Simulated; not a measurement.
Debugging a ladder of methods at one geometry of B₂ClH₅SSi, SMILES BB[SiH](S)Cl (the Python package of the program (0.2.0)).

Script `methods_b2clh5ssi.py`:
```python
from pathlib import Path

import dft as az
import numpy as np

ECUT = 'def2-SVP'

GEOMETRY = '''
B    -1.67780    0.30560    0.40260
B    -0.69850   -0.06520   -0.83900
Si    1.19060   -0.07690   -0.55690
S     1.78190   -1.49520    0.98200
Cl    1.85870    1.81930    0.03460
H    -1.29890    0.65340    1.45250
H    -2.86520    0.36450    0.20620
H    -1.08860   -0.32190   -1.90820
H     1.90690   -0.43540   -1.75000
H     0.97390   -0.79930    1.97910
'''

mol = az.Crystal.molecule()
for line in GEOMETRY.strip().splitlines():
    symbol, *xyz = line.split()
    mol = mol.atom(symbol, [float(v) for v in xyz])

job = mol.calculation().basis(ECUT)

print('functional    E (Ha)        dipole (D)   HOMO (eV)  LUMO (eV)')
for name in ['b3lyp', 'hf', 'pbe', 'lc_wpbe', 'hse06']:
    r = job.functional(name).forces().orbitals().run(runs_dir='runs').report
    lines = Path(r['orbitals_path']).read_text().splitlines()
    field_of = lambda key: [line.split('=')[1].strip() for line in lines if line.startswith(key)]
    orbitals = [(27.211386 * float(e), s, float(n)) for e, s, n in zip(field_of('Ene='), field_of('Spin='), field_of('Occup='))]
    homo = max(e for e, _, n in orbitals if n > 0.5)
    lumo = min(e for e, _, n in orbitals if n < 0.5)
    dipole = 4.803205 * np.linalg.norm(r['charge_distribution']['dipole_moment_e_ang'])
    print(f'{name:10s} {r["free_energy_ev"] / 27.211386246:14.6f} {dipole:9.3f} {homo:11.3f} {lumo:10.3f}')
```

Running `python methods_b2clh5ssi.py` prints:
```text
Traceback (most recent call last):
  File "methods_b2clh5ssi.py", line 26, in <module>
    job = mol.calculation().basis(ECUT)
  ...
dft.errors.InputError: .basis: cutoff (an energy: a number in eV, or e.g. 30 * az.Ry) is a number, got 'def2-SVP'
```
(Library frames cut from the traceback.)

What is wrong, and how is it mended?

The fault: the basis name must go under gaussian=. The change:

```diff
--- before
+++ after
@@ -5,3 +5,3 @@
 
-ECUT = 'def2-SVP'
+BASIS_SET = 'def2-SVP'
 
@@ -25,3 +25,3 @@
 
-job = mol.calculation().basis(ECUT)
+job = mol.calculation().basis(gaussian=BASIS_SET)
```

The mended script runs so:

```console
$ python methods_b2clh5ssi.py
functional    E (Ha)        dipole (D)   HOMO (eV)  LUMO (eV)
b3lyp        -1200.221897     1.316      -7.271     -4.351
hf           -1197.829808     2.116     -10.303     -0.559
pbe          -1199.551316     0.960      -6.373     -5.085
lc_wpbe      -1199.780116     1.950     -10.188     -1.960
hse06        -1199.648547     1.455      -7.158     -4.638
```

Total energies depend on the basis set; only differences at equal settings carry meaning. The geometry is a force-field or estimated start, not a minimum of this method, and the basis set is short of its limit. A lower total doesn't mark the better method: functionals have no common bound, and MP2 and coupled cluster aren't variational. b3lyp holds the VWN-RPA fit, as in Gaussian; the form of ORCA and Turbomole is b3lyp5. Levels such as HOMO and LUMO are orbital energies: with these approximate functionals they aren't the ionisation energy and electron affinity, and their gap isn't the fundamental gap. hse06 follows the composition of plane-wave codes, whose totals differ by tens of mHa, up to about 0.1 Ha, from the form usual in Gaussian-basis programs (wpbeh). Wall time of the script: 22 s on 1 thread of Arm Neoverse V2, on a shared host, peak memory 0.31 GiB.
